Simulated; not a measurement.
# In2P2N: the cost of one run

Program: an electronic-structure code. Level of theory: DFT PBE, scalar-relativistic, plane waves, PAW. These are calculated values, not measurements.

3 further runs of the same task are left out: 3 set aside as unsound or not needed.

**1. Starting point**

Symmetry: P4mm, No. 99, tetragonal system. The conventional cell has a = 3.918 Å, b = 3.918 Å, c = 19.790 Å, α = 90.00°, β = 90.00°, γ = 90.00°. Around In (site symmetry 4mm) lie 5 P at 2.77 to 2.79 Å. Around P (site symmetry 4mm) lie 5 In at 2.63 to 2.77 Å. In (site symmetry 4mm) has 5 P at 2.63 to 2.77 Å as nearest neighbours. P (site symmetry 4mm) is surrounded by 1 N at 1.38 Å. Around N (site symmetry 4mm) lie 1 P at 1.38 Å.

As a file:

```cif
data_structure
_symmetry_space_group_name_H-M 'P 1'
_symmetry_Int_Tables_number 1
_cell_length_a 3.9177
_cell_length_b 3.9177
_cell_length_c 19.7899
_cell_angle_alpha 90.000
_cell_angle_beta 90.000
_cell_angle_gamma 90.000
_cell_volume 303.73
loop_
_atom_site_label
_atom_site_type_symbol
_atom_site_fract_x
_atom_site_fract_y
_atom_site_fract_z
_atom_site_occupancy
In1 In 0.50000 0.50000 0.20212 1
P1 P 0.00000 0.00000 0.20212 1
In2 In 0.00000 0.00000 0.33488 1
P2 P 0.50000 0.50000 0.34310 1
N1 N 0.50000 0.50000 0.41283 1
```

This is the geometry of the first run shown, built on a cell relaxed beforehand with the same method.

**2. What is varied**

Atoms count from 1 in the order of the input.

N is moved along a line over the surface and along the normal, above a rigid substrate.

- position of N5 along the diagonal of the surface cell, from above P4: 8 values from 0.00 to 4.85 Å, periodic
- height of N5 above the plane of P4: 7 values from 1.01 to 3.73 Å

Nothing else is relaxed. Points are written as (first, second).

**3. Point (0.00 Å, 1.38 Å)**

The cell repeats along c, and a dipole correction in the vacuum removes the field between the copies.

The input, input.yaml:

```yaml
crystal:
  lattice:
    - [3.9176518804, 0.0, 0.0]
    - [0.0, 3.9176518804, 0.0]
    - [0.0, 0.0, 19.7898755491]
  atoms:
    - { symbol: In, position: [0.5, 0.5, 0.2021235551] }
    - { symbol: P, position: [0.0, 0.0, 0.2021235551] }
    - { symbol: In, position: [0.0, 0.0, 0.3348781446] }
    - { symbol: P, position: [0.5, 0.5, 0.3430984461] }
    - { symbol: "N", position: [0.5, 0.5, 0.4128310726], spin: 3.0 }
basis:
  ecutwfc: 420
kpoints:
  mp_grid: { grid: [7, 7, 1] }
hamiltonian:
  xc: pbe
  pseudopotentials: { kind: paw, paw: { folder: soft_1 } }
scf:
  occupations: { method: gaussian, width: 0.1 }
output:
  forces: true
  eigenvalues: true
  populations: true
  write_density: true
  write_potential: true
  elf: true
  volumetric_format: npy
magnetization:
  spin_polarized: true
efield:
  axis: 3
  dipole_correction: true
  ramp_width: 0.04
```

Run with:

```bash
> dft run input.yaml --threads 1 --pin off --max-ram 3072MiB --backend cpu --events-out ev --progress --plain --runs-dir out
```

Q: Estimate wall time and peak memory on 1 thread of Arm Neoverse V2, shared host.

About 42 s, with a peak of 0.48 GiB.
